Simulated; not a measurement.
# Ta2Cr2GeRuO12: random occupations of a lattice, part 3 of 4

This session takes Ta2Cr2GeRuO12 and sets out to place the elements on a lattice in several ways and compare the relaxed cells.

DFT PBE, scalar-relativistic, plane waves, PAW. The steps go on from the part before.

### Step 6. Variant: basis.precision f64, mp_grid.grid [5, 5, 3], eigensolver.kind davidson

The input, input.yaml:

```yaml
crystal:
  lattice:
    - [-0.015196, -4.661857, 2.963744]
    - [-4.662069, -0.015181, 2.963768]
    - [-4.694776, -4.694595, -2.990731]
  atoms:
    - { symbol: O, position: [0.217825373, 0.2182924022, 0.4662904285] }
    - { symbol: O, position: [0.5779548245, 0.57839049, 0.1384290389] }
    - { symbol: O, position: [0.9002433768, 0.9006896361, 0.7893685173] }
    - { symbol: O, position: [0.0972240924, 0.0977290724, 0.2074748564] }
    - { symbol: O, position: [0.4354519042, 0.4358898408, 0.8541904084] }
    - { symbol: O, position: [0.7729369279, 0.7734581954, 0.5364908884] }
    - { symbol: O, position: [0.6396344148, 0.0416251943, 0.1616487252] }
    - { symbol: O, position: [0.9699083537, 0.3588034229, 0.8361916444] }
    - { symbol: O, position: [0.2970785923, 0.6989293406, 0.4981622481] }
    - { symbol: O, position: [0.0412075438, 0.6401596719, 0.1616282345] }
    - { symbol: O, position: [0.3582397044, 0.9704465951, 0.836230541] }
    - { symbol: O, position: [0.6983856041, 0.2975642934, 0.4981860653] }
    - { symbol: Cr, position: [0.6779928133, 0.6784140803, 0.3330410985], spin: -2.48 }
    - { symbol: Cr, position: [0.9939045326, 0.9944557028, 0.0172146326], spin: 2.1 }
    - { symbol: Ge, position: [0.9942494111, 0.9948140801, 0.4978982663] }
    - { symbol: Ru, position: [0.3321214338, 0.3325776129, 0.1631620794], spin: -0.79 }
    - { symbol: Ta, position: [0.3325902337, 0.3332084997, 0.6504070667] }
    - { symbol: Ta, position: [0.659169509, 0.6597819113, 0.8533303034] }
basis:
  ecutwfc: 420
  precision: f64
kpoints:
  mp_grid: { grid: [5, 5, 3] }
hamiltonian:
  xc: pbe
scf:
  occupations: { method: gaussian, width: 0.1 }
  lower_state_search: "off"
  eigensolver: { kind: davidson }
output:
  forces: true
  eigenvalues: true
  stress: true
magnetization:
  spin_polarized: true
```

The run is started by

```
> dft run input.yaml --threads 4 --pin off --max-ram 9216MiB --backend cpu --events-out ev --progress --plain --runs-dir out
```

Standard output:

```text
Warning: RAYON_NUM_THREADS=4 ignored (pool sized by the plan → 4); use --threads N
Engine: dft, x86_64-unknown-linux-gnu
Pseudopotentials: kind: paw
Pseudopotential: O, paw, valence charge 6, recommended cutoff 420 eV (normal), O.paw
Pseudopotential: Cr, paw, valence charge 14, recommended cutoff 420 eV (normal), Cr.paw
Pseudopotential: Ge, paw, valence charge 14, recommended cutoff 420 eV (normal), Ge.paw
Pseudopotential: Ru, paw, valence charge 16, recommended cutoff 420 eV (normal), Ru.paw
Pseudopotential: Ta, paw, valence charge 13, recommended cutoff 420 eV (normal), Ta.paw
Functional definition: PBE
  parameter kappa = 0.804
  parameter beta = 0.06672455060314922
  exchange = pbe_x(kappa = kappa, mu = beta*pi^2/3)
  correlation = pbe_c(beta = beta)
Crystal: 18 atoms, lattice volume = 194.309 Å³
Basis set: ecut = 420 eV, 3803 PW (Γ), exchange–correlation on 80×80×100 points (8 copies of the dense FFT grid, shifted against one another)
Bands: 99, of which v1, the nominal top of the filled ones, is band 78 counted from 1 (77 counted from 0)
Symmetry: 1 space group operations
Space group: P1 (ITA 1), of the structure as read, at distance tolerance 5.8e-5 Å
Magnetic group: BNS 1.1 (UNI 1), of the structure as read, at distance tolerance 5.8e-5 Å
k-points: 38 of 75 (time reversal used)
Non-local potential: O, projectors of the file, l = 0: 2, l = 1: 2, l = 2: 1
Non-local potential: Cr, projectors of the file, l = 0: 3, l = 1: 2, l = 2: 3, l = 3: 1
Non-local potential: Ge, projectors of the file, l = 0: 2, l = 1: 2, l = 2: 3, l = 3: 1
Non-local potential: Ru, projectors of the file, l = 0: 3, l = 1: 2, l = 2: 2, l = 3: 1
Non-local potential: Ta, projectors of the file, l = 0: 3, l = 1: 2, l = 2: 2, l = 3: 1
PAW form: soft (Blöchl's): semilocal exchange-correlation on the pseudo side does not see the compensation charge
PAW one-centre angular grid: O, 110 points (default); XC on 64 Gauss nodes
PAW one-centre angular grid: Cr, 590 points (default); XC on 64 Gauss nodes
PAW one-centre angular grid: Ge, 590 points (default); XC on 64 Gauss nodes
PAW one-centre angular grid: Ru, 590 points (default); XC on 64 Gauss nodes
PAW one-centre angular grid: Ta, 590 points (default); XC on 64 Gauss nodes
Initial density: superposition of atomic densities (chi_scale 0.1, normalization cell, long waves kept (reshape's long-wave potential 0.08 eV rms))
Starting moments: Σ|m| = 5.37 μB on 3 of 18 sites
Initial wavefunctions: pseudopotential atomic-orbital guess
Functional: x = pbe(κ = 0.804, μ = 0.2195149727645171), c = pbe(β = 0.06672455060314922)
iter 1 solved again at ethr=2.77e-2 eV; its pass at ethr=1.00e-1 eV (dr2=4.32e1 eV) is discarded
SCF iter   1: F=—  HF=-43612.759738 eV  |F-HF|=—  |Δ(HF+E_count)|=         —  Δρ=6.02e-2 (↑5.74e-2 ↓6.02e-2)  dr2=4.31e1  dr2_m=4.95e-1  M=-1.449 μB ∫|m|=6.199 μB  β_m=0.30  ethr=2.77e-2  ⟨swp⟩=2.0  Hψ=36291  notcnv=0
preconditioner: auto → Kerker (q_TF=auto, 2.630 Å⁻¹)  [metal: Δε(μ)=0.009 eV  Ē_g=12.689 eV  σ=0.100 eV  W_gap=0.05  n_scr=60 (ndim 8)  ℏωp=28.7 eV  f_vac=0.000  D(μ)=6.61/eV (n_scr^D=46)]
spin=Collinear: Kerker preconditioning applied to the charge; magnetization (m = ρ↑ − ρ↓) channel mixes plain (no charge-response kernel on spin).
SCF iter   2: F=—  HF=-43610.934990 eV  |F-HF|=—  |Δ(HF+E_count)|=    1.82e0  Δρ=6.83e-2 (↑6.83e-2 ↓3.79e-2)  dr2=1.98e1  dr2_m=1.15e0  M=-1.972 μB ∫|m|=4.860 μB  β_m=0.30  ethr=2.77e-2  ⟨swp⟩=2.0  Hψ=15048  notcnv=0
SCF iter   3: F=—  HF=-43610.621390 eV  |F-HF|=—  |Δ(HF+E_count)|=   3.14e-1  Δρ=3.76e-2 (↑3.76e-2 ↓2.89e-2)  dr2=9.55e0  dr2_m=2.67e-1  M=-1.295 μB ∫|m|=5.949 μB  β_m=1.00  ethr=1.27e-2  ⟨swp⟩=3.0  Hψ=15327  notcnv=0
SCF iter   4: F=—  HF=-43610.319506 eV  |F-HF|=—  |Δ(HF+E_count)|=   3.02e-1  Δρ=1.78e-2 (↑1.57e-2 ↓1.78e-2)  dr2=1.48e0  dr2_m=8.13e-2  M=-1.658 μB ∫|m|=6.336 μB  β_m=1.00  ethr=6.12e-3  ⟨swp⟩=2.0  Hψ=15049  notcnv=0
SCF iter   5: F=—  HF=-43610.265597 eV  |F-HF|=—  |Δ(HF+E_count)|=   5.39e-2  Δρ=7.16e-3 (↑6.88e-3 ↓7.16e-3)  dr2=3.46e-1  dr2_m=3.76e-3  M=-1.650 μB ∫|m|=6.368 μB  β_m=0.30  ethr=9.46e-4  ⟨swp⟩=5.6  Hψ=16571  notcnv=0  defer=70
SCF iter   6: F=—  HF=-43610.301781 eV  |F-HF|=—  |Δ(HF+E_count)|=   3.62e-2  Δρ=3.82e-3 (↑3.62e-3 ↓3.82e-3)  dr2=6.79e-2  dr2_m=9.82e-3  M=-1.608 μB ∫|m|=6.454 μB  β_m=0.30  ethr=2.22e-4  ⟨swp⟩=3.6  Hψ=15457  notcnv=0  defer=244
SCF iter   7: F=—  HF=-43610.341334 eV  |F-HF|=—  |Δ(HF+E_count)|=   3.96e-2  Δρ=3.78e-3 (↑3.78e-3 ↓2.83e-3)  dr2=4.36e-2  dr2_m=1.04e-2  M=-1.658 μB ∫|m|=6.540 μB  β_m=1.00  ethr=4.35e-5  ⟨swp⟩=3.7  Hψ=14117  notcnv=0  defer=97
SCF iter   8: F=—  HF=-43610.359902 eV  |F-HF|=—  |Δ(HF+E_count)|=   1.86e-2  Δρ=2.09e-3 (↑2.09e-3 ↓1.62e-3)  dr2=2.52e-2  dr2_m=2.43e-3  M=-1.640 μB ∫|m|=6.583 μB  β_m=0.30  ethr=2.80e-5  ⟨swp⟩=3.1  Hψ=15116  notcnv=0  defer=16
SCF iter   9: F=—  HF=-43610.369672 eV  |F-HF|=—  |Δ(HF+E_count)|=   9.77e-3  Δρ=1.16e-3 (↑1.16e-3 ↓9.54e-4)  dr2=3.24e-3  dr2_m=1.31e-3  M=-1.675 μB ∫|m|=6.609 μB  β_m=1.00  ethr=1.61e-5  ⟨swp⟩=2.7  Hψ=13671  notcnv=0  defer=4
SCF iter  10: F=—  HF=-43610.375546 eV  |F-HF|=—  |Δ(HF+E_count)|=   5.87e-3  Δρ=7.10e-4 (↑7.10e-4 ↓5.89e-4)  dr2=1.24e-3  dr2_m=5.54e-4  M=-1.703 μB ∫|m|=6.653 μB  β_m=1.00  ethr=2.08e-6  ⟨swp⟩=3.3  Hψ=15196  notcnv=0  defer=5
SCF iter  11: F=—  HF=-43610.378994 eV  |F-HF|=—  |Δ(HF+E_count)|=   3.45e-3  Δρ=5.42e-4 (↑5.42e-4 ↓3.49e-4)  dr2=8.43e-4  dr2_m=2.33e-4  M=-1.713 μB ∫|m|=6.679 μB  β_m=0.30  ethr=7.96e-7  ⟨swp⟩=3.0  Hψ=14026  notcnv=0
SCF iter  12: F=—  HF=-43610.381451 eV  |F-HF|=—  |Δ(HF+E_count)|=   2.46e-3  Δρ=4.61e-4 (↑3.68e-4 ↓4.61e-4)  dr2=1.66e-3  dr2_m=7.58e-5  M=-1.709 μB ∫|m|=6.668 μB  β_m=0.30  ethr=5.40e-7  ⟨swp⟩=3.0  Hψ=14690  notcnv=0
Mixer restart at iter 12: flushing history
spin-set hold released at iteration 12 (site moments contracting): the magnetisation degrees of freedom join the quasi-Newton model from the next iteration; the mixer history was flushed
SCF iter  13: F=—  HF=-43610.382633 eV  |F-HF|=—  |Δ(HF+E_count)|=   1.18e-3  Δρ=7.51e-4 (↑7.51e-4 ↓2.95e-4)  dr2=8.06e-4  dr2_m=4.45e-4  M=-1.721 μB ∫|m|=6.700 μB  β_m=0.52  ethr=5.40e-7  ⟨swp⟩=2.5  Hψ=13780  notcnv=0
SCF iter  14: F=—  HF=-43610.383767 eV  |F-HF|=—  |Δ(HF+E_count)|=   1.13e-3  Δρ=5.13e-4 (↑2.49e-4 ↓5.13e-4)  dr2=7.58e-4  dr2_m=1.51e-4  M=-1.729 μB ∫|m|=6.704 μB  β_m=0.64  ethr=5.17e-7  ⟨swp⟩=3.0  Hψ=14144  notcnv=0
SCF iter  15: F=—  HF=-43610.384450 eV  |F-HF|=—  |Δ(HF+E_count)|=   6.83e-4  Δρ=8.14e-4 (↑8.14e-4 ↓2.59e-4)  dr2=2.08e-3  dr2_m=2.82e-4  M=-1.735 μB ∫|m|=6.741 μB  β_m=0.57  ethr=4.86e-7  ⟨swp⟩=3.5  Hψ=15279  notcnv=0
SCF iter  16: F=—  HF=-43610.384348 eV  |F-HF|=—  |Δ(HF+E_count)|=   1.02e-4  Δρ=3.69e-4 (↑3.69e-4 ↓2.52e-4)  dr2=4.19e-4  dr2_m=1.10e-4  M=-1.750 μB ∫|m|=6.751 μB  β_m=0.61  ethr=4.86e-7  ⟨swp⟩=3.0  Hψ=14007  notcnv=0
SCF iter  17: F=—  HF=-43610.384348 eV  |F-HF|=—  |Δ(HF+E_count)|=   6.78e-8  Δρ=1.29e-4 (↑1.29e-4 ↓1.11e-4)  dr2=7.21e-5  dr2_m=1.31e-5  M=-1.747 μB ∫|m|=6.751 μB  β_m=0.55  ethr=2.68e-7  ⟨swp⟩=3.0  Hψ=13709  notcnv=0
iter 18 solved again at ethr=3.69e-9 eV; its pass at ethr=4.62e-8 eV (dr2=5.75e-6 eV) is discarded
SCF iter  18: F=—  HF=-43610.384624 eV  |F-HF|=—  |Δ(HF+E_count)|=   2.75e-4  Δρ=2.56e-5 (↑2.56e-5 ↓2.27e-5)  dr2=5.53e-6  dr2_m=4.86e-7  M=-1.750 μB ∫|m|=6.753 μB  β_m=0.78  ethr=3.69e-9  ⟨swp⟩=2.5  Hψ=27816  notcnv=0
SCF iter  19: F=—  HF=-43610.384624 eV  |F-HF|=—  |Δ(HF+E_count)|=   2.36e-8  Δρ=1.18e-5 (↑1.18e-5 ↓1.12e-5)  dr2=1.27e-6  dr2_m=1.64e-8  M=-1.750 μB ∫|m|=6.754 μB  β_m=0.74  ethr=3.54e-9  ⟨swp⟩=3.0  Hψ=14616  notcnv=0
SCF iter  20: F=—  HF=-43610.384624 eV  |F-HF|=—  |Δ(HF+E_count)|=   1.51e-7  Δρ=7.04e-6 (↑7.04e-6 ↓5.99e-6)  dr2=4.90e-7  dr2_m=1.74e-8  M=-1.750 μB ∫|m|=6.754 μB  β_m=0.86  ethr=8.12e-10  ⟨swp⟩=3.0  Hψ=15776  notcnv=0
SCF iter  21: F=—  HF=-43610.384624 eV  |F-HF|=—  |Δ(HF+E_count)|=   1.51e-8  Δρ=6.18e-6 (↑6.18e-6 ↓4.08e-6)  dr2=3.13e-7  dr2_m=1.10e-8  M=-1.750 μB ∫|m|=6.754 μB  β_m=0.93  ethr=3.14e-10  ⟨swp⟩=2.0  Hψ=13487  notcnv=0
SCF iter  22: F=—  HF=-43610.384624 eV  |F-HF|=—  |Δ(HF+E_count)|=   3.43e-9  Δρ=5.23e-6 (↑5.23e-6 ↓3.23e-6)  dr2=1.67e-7  dr2_m=1.14e-8  M=-1.750 μB ∫|m|=6.754 μB  β_m=0.80  ethr=2.01e-10  ⟨swp⟩=2.1  Hψ=13491  notcnv=0
SCF iter  23: F=-43610.384624 eV  HF=-43610.384624 eV  |F-HF|=1.52e-8  |Δ(HF+E_count)|=   1.16e-8  Δρ=1.35e-6 (↑9.12e-7 ↓1.35e-6)  dr2=1.92e-8  dr2_m=5.61e-10  M=-1.750 μB ∫|m|=6.754 μB  ethr=1.07e-10  ⟨swp⟩=2.6  Hψ=13566  notcnv=0
SCF 1 converged in 23 iterations: F = -43610.384624 eV  dr2 = 1.92e-8
  Residual-converged pass: ⟨swp⟩=2.8  Hψ=13114  notcnv=0  max |occ|·‖R‖ = 6.7e-6 eV (tolerance 6.7e-6 eV)  dr2=1.86e-8  dr2_m=5.69e-10  dr2_onsite=1.56e-9  max |Δocc| = 3.4e-10
SCF converged after 23 iterations
Magnetization: -1.7499 μB (77.1250 up, 78.8750 down)
Absolute magnetization: 6.7703 μB (∫|ρ↑−ρ↓|, with the PAW one-centre terms)
Spin contamination: 2.2670 ħ² per cell (⟨S²⟩ above its minimum at these occupations)
Per-site moments (μB) at R_I (Å): [(-0.01437282505333334, 0.7853184480440946), (-0.010443852833883698, 0.7845448739218898), (-0.007218732477048563, 0.8005810147944685), (-0.09852289273824318, 0.7980041472039144), (-0.018470494924727302, 0.8189233438429954), (-0.007911874225571526, 0.7712936858194658), (-0.07160172263966168, 0.7765927740626121), (-0.00038025759177689176, 0.8287933053158375), (-0.007425071303099217, 0.804217736751794), (-0.07155631509288536, 0.7766367734179068), (-0.0003881882848070856, 0.828725568354736), (-0.007445015800381532, 0.8043254146282385), (-2.249769361319516, 0.8059295769853985), (1.9062350801273513, 0.7765927740626121), (-0.0027117574917064425, 0.7712936858194658), (-0.7123530489019768, 0.8116571598674653), (-0.002370362617976785, 0.804217736751794), (-0.0017634299769959216, 0.7845448739218898)]
Free energy (F): -43610.384624 eV
Harris-Foulkes:  -43610.384624 eV  (|F-HF|=1.52e-8)
Internal energy: -43610.366776 eV  (E = F + TS)
E sigma→0 (E₀):  -43610.375700 eV
Entropy (-TS):   -0.017848 eV (-0.992 meV/atom)
Fermi energy:    11.405735 eV
--- Per-component energies (eV) ---
  E_band       = -1197.771233
  E_kinetic    = 4126.735642
  E_local      = -12866.057612  (includes V_loc(G=0)·N_el)
  E_nonlocal   = 1532.310162
  E_hartree    = 4934.372344
  E_xc         = -1857.741263
  E_vxc        = -2185.074781  (∫ρ·V_xc dr)
  E_paw        = -26567.157896  (= ΣΔE_a)
  E_vpaw       = -1674.462732  (= ΣTr[D̂ρ^β])
  E_aug_tail   = 0.030647  (compensation charges beyond the density's cutoff)
  E_ewald      = -12912.858800
  E_smearing   = -0.017848  (= −TS)
  E_closure    = 0.000000  (closes the sum)
  Σ components = -43610.384624   (vs F -43610.384624, Δ=0.00e0)
--- Forces (eV/Å), atoms counted from 1 ---
  atom   1  O      0.01891750     0.02030839     0.01050949
  atom   2  O     -0.00508426    -0.00513763     0.00321754
  atom   3  O     -0.01362797    -0.01151959    -0.01527171
  atom   4  O      0.00337558     0.00474761     0.00481071
  atom   5  O     -0.02040759    -0.01890413     0.00371702
  atom   6  O      0.02047659     0.02021143    -0.00300917
  atom   7  O      0.01231757    -0.01812338    -0.00500528
  atom   8  O      0.00826662     0.00546903    -0.00936459
  atom   9  O      0.00060198    -0.00656984     0.00667686
  atom  10  O     -0.01811441     0.01307718    -0.00786879
  atom  11  O      0.00698162     0.00728229    -0.00736765
  atom  12  O     -0.00612777    -0.00094730     0.00782396
  atom  13  Cr    -0.01032265    -0.00854376     0.02172477
  atom  14  Cr    -0.00567986    -0.00850168    -0.01240622
  atom  15  Ge     0.00343620     0.00243476    -0.00950413
  atom  16  Ru     0.00306334     0.00484048    -0.01047528
  atom  17  Ta     0.00352900     0.00288891    -0.00251092
  atom  18  Ta    -0.00161211    -0.00302342     0.02429816
  max |Σ_I F_I| component: 1.06e-5 eV/Å
--- Stress (GPa, compression-positive) ---
       -0.018834       0.032402       0.012127
        0.032402      -0.016332       0.011253
        0.012126       0.011252      -0.038273
  P = ⅓ Tr σ = -0.0245 GPa (-0.245 kbar)
--- Band table (eV; the first three rows and the last of 76) ---
  k-point 0 ↑: bands = ["-61.8637", "-61.8486", "-58.8524", "-57.9399", "-57.6986", "-33.2660", "-33.1756", "-33.1472", "-31.9317", "-31.8703", "-31.6776", "-30.3526", "-30.2245", "-30.1905", "-24.6116", "-24.4986", "-24.4725", "-24.3847", "-24.2448", "-24.2438", "-13.9981", "-13.9679", "-13.7994", "-13.7841", "-13.7816", "-8.9550", "-7.8023", "-7.6355", "-7.4217", "-7.4031", "-7.3874", "-7.0348", "-6.9543", "-6.7888", "-6.6999", "-6.6398", "-6.5019", "1.8566", "3.8750", "3.9670", "4.1943", "4.3497", "4.4309", "4.7225", "4.9196", "5.4198", "5.5014", "5.5042", "5.5807", "5.9047", "6.0682", "6.1490", "6.2526", "6.4403", "6.8422", "7.0779", "7.0982", "7.2484", "7.3670", "7.4608", "7.5096", "7.7589", "7.9443", "8.2733", "8.3061", "8.3260", "8.7030", "8.8068", "8.8999", "9.2129", "9.2511", "9.3476", "9.8846", "10.2807", "10.5239", "10.5579", "10.8355", "11.2767", "11.9907", "12.3865", "13.1810", "13.2214", "13.4179", "13.6806", "13.6821", "13.7994", "14.1189", "14.1311", "14.7174", "14.8998", "14.9473", "15.0424", "15.2325", "15.3424", "15.9401", "17.9248", "18.2039", "18.6646", "18.8852"]
  k-point 1 ↑: bands = ["-61.8637", "-61.8486", "-58.8524", "-57.9399", "-57.6986", "-33.2660", "-33.1756", "-33.1472", "-31.9316", "-31.8704", "-31.6775", "-30.3526", "-30.2245", "-30.1905", "-24.6116", "-24.4986", "-24.4732", "-24.3846", "-24.2448", "-24.2439", "-13.9980", "-13.9676", "-13.7994", "-13.7841", "-13.7815", "-8.8038", "-8.0275", "-7.6411", "-7.4603", "-7.3897", "-7.3320", "-7.0472", "-6.9897", "-6.7594", "-6.6677", "-6.6582", "-6.4701", "1.9002", "3.8870", "4.0907", "4.3892", "4.4431", "4.5526", "4.6062", "5.1042", "5.2198", "5.3105", "5.4971", "5.6469", "5.8261", "5.8334", "6.2009", "6.3103", "6.4738", "6.4862", "6.8373", "6.9768", "7.1212", "7.3515", "7.5254", "7.8222", "7.9024", "8.1603", "8.1790", "8.4610", "8.4843", "8.5102", "8.7896", "8.8461", "8.9328", "9.2231", "9.3580", "9.7027", "10.5122", "10.5379", "10.5881", "10.8960", "11.3628", "11.9870", "12.6052", "13.1729", "13.2329", "13.5677", "13.6403", "13.6419", "13.8751", "14.1255", "14.2567", "14.5736", "14.9486", "14.9507", "15.0166", "15.1433", "15.4330", "15.9498", "17.7983", "18.0691", "18.7398", "18.7733"]
  k-point 2 ↑: bands = ["-61.8637", "-61.8486", "-58.8524", "-57.9399", "-57.6986", "-33.2660", "-33.1756", "-33.1471", "-31.9317", "-31.8704", "-31.6776", "-30.3526", "-30.2245", "-30.1905", "-24.6133", "-24.4961", "-24.4727", "-24.3838", "-24.2469", "-24.2435", "-13.9982", "-13.9677", "-13.7994", "-13.7841", "-13.7816", "-8.8448", "-7.8923", "-7.6802", "-7.5295", "-7.3252", "-7.2096", "-7.0572", "-7.0074", "-6.9205", "-6.7831", "-6.5594", "-6.4593", "1.9381", "3.7657", "4.0138", "4.3415", "4.4840", "4.7346", "4.8001", "5.0528", "5.1480", "5.2211", "5.4836", "5.6466", "5.8636", "6.0248", "6.1945", "6.3593", "6.6490", "6.8167", "6.9973", "7.1540", "7.2562", "7.3258", "7.4887", "7.6308", "7.7825", "7.8947", "8.0002", "8.2104", "8.4058", "8.5112", "8.7166", "8.7804", "8.9828", "9.0369", "9.1630", "9.7784", "10.3691", "10.4985", "10.6772", "10.9094", "11.4179", "11.9805", "12.5588", "13.0718", "13.2243", "13.4086", "13.6808", "13.7770", "13.9219", "14.0720", "14.1686", "14.6216", "14.7224", "14.9283", "15.1514", "15.2500", "15.5378", "16.0023", "17.8848", "18.2726", "18.6454", "19.0898"]
  k-point 37 ↓: bands = ["-62.5646", "-61.6822", "-59.3940", "-57.9423", "-57.7006", "-33.1110", "-32.9883", "-32.9689", "-32.8508", "-32.5376", "-32.3405", "-30.8356", "-30.7802", "-30.7437", "-24.6162", "-24.4997", "-24.4782", "-24.3879", "-24.2527", "-24.2440", "-14.0031", "-13.9693", "-13.8015", "-13.7874", "-13.7821", "-8.5068", "-8.0276", "-7.7650", "-7.5932", "-7.4553", "-7.3511", "-7.2510", "-7.1046", "-7.0088", "-6.8279", "-6.5990", "-6.4594", "2.1475", "3.9418", "4.0486", "4.5515", "4.6790", "4.7242", "4.8021", "5.0350", "5.2304", "5.2794", "5.4826", "5.6613", "5.7850", "6.1857", "6.2974", "6.4485", "6.5277", "6.6543", "6.7086", "6.8034", "6.8664", "7.1216", "7.2220", "7.3969", "7.5006", "7.7937", "7.8690", "8.0051", "8.1423", "8.1862", "8.2712", "8.3974", "8.6196", "8.8916", "8.9951", "9.2057", "10.2392", "10.4427", "10.5882", "10.7187", "11.1564", "11.2469", "13.0409", "13.1779", "13.3368", "13.3808", "13.4404", "13.6114", "13.7014", "14.0134", "14.0624", "14.2319", "14.4356", "14.5924", "14.8676", "15.1487", "15.6538", "15.9903", "18.0421", "18.2847", "18.7041", "19.0074"]
```

Wall time 65 s (4 threads of Intel Xeon 6975P-C (Granite Rapids), shared host); peak memory 1.3 GiB.

| run | ending | energy change | pressure (GPa) | gap (eV) | abs. moment (μB) | force (eV/Å) | cycles | time |
| --- | --- | --- | --- | --- | --- | --- | --- | --- |
| step 5 | converged | 0 | 0.0 | 0.00 | 6.77 | 0.03 | 25 | 3.1 min |
| variant | converged | 0.0 meV/atom | 0.0 | 0.00 | 6.77 | 0.03 | 23 | 65 s |

Changing the arithmetic precision, k-point mesh and solver hardly moves the energy: 0.0 meV/atom.

In this step's main run the largest force is 0.03 eV/Å and the pressure 0.0 GPa.

Neighbours within 1.2 times the sum of the covalent radii, but none from a metal cation to another cation:

| atom → neighbour | mean count | mean length (Å) | spread (Å) |
| --- | --- | --- | --- |
| O → Cr | 1.00 | 1.99 | 0.07 |
| O → Ge | 0.50 | 1.93 | 0.03 |
| O → Ru | 0.50 | 2.02 | 0.05 |
| O → Ta | 1.00 | 2.00 | 0.05 |
| Cr → O | 6.00 | 1.99 | 0.07 |
| Ge → O | 6.00 | 1.93 | 0.03 |
| Ru → O | 6.00 | 2.02 | 0.05 |
| Ta → O | 6.00 | 2.00 | 0.05 |

Coordination numbers: O 3-fold × 12; Cr 6-fold × 2; Ge 6-fold × 1; Ru 6-fold × 1; Ta 6-fold × 2.

Angles between such bonds (mean ± spread): 120 ± 17° at O.

```
formation energy from the elements (eV/atom) : -2.060
volume (Å³/atom)                             : 10.79
gap on the mesh (eV)                         : 0.00
mean shift from the ideal sites (Å)          : 0.08
moment (μB/cell)                             : -1.8
```

(Part 3 of 4 ends here.)
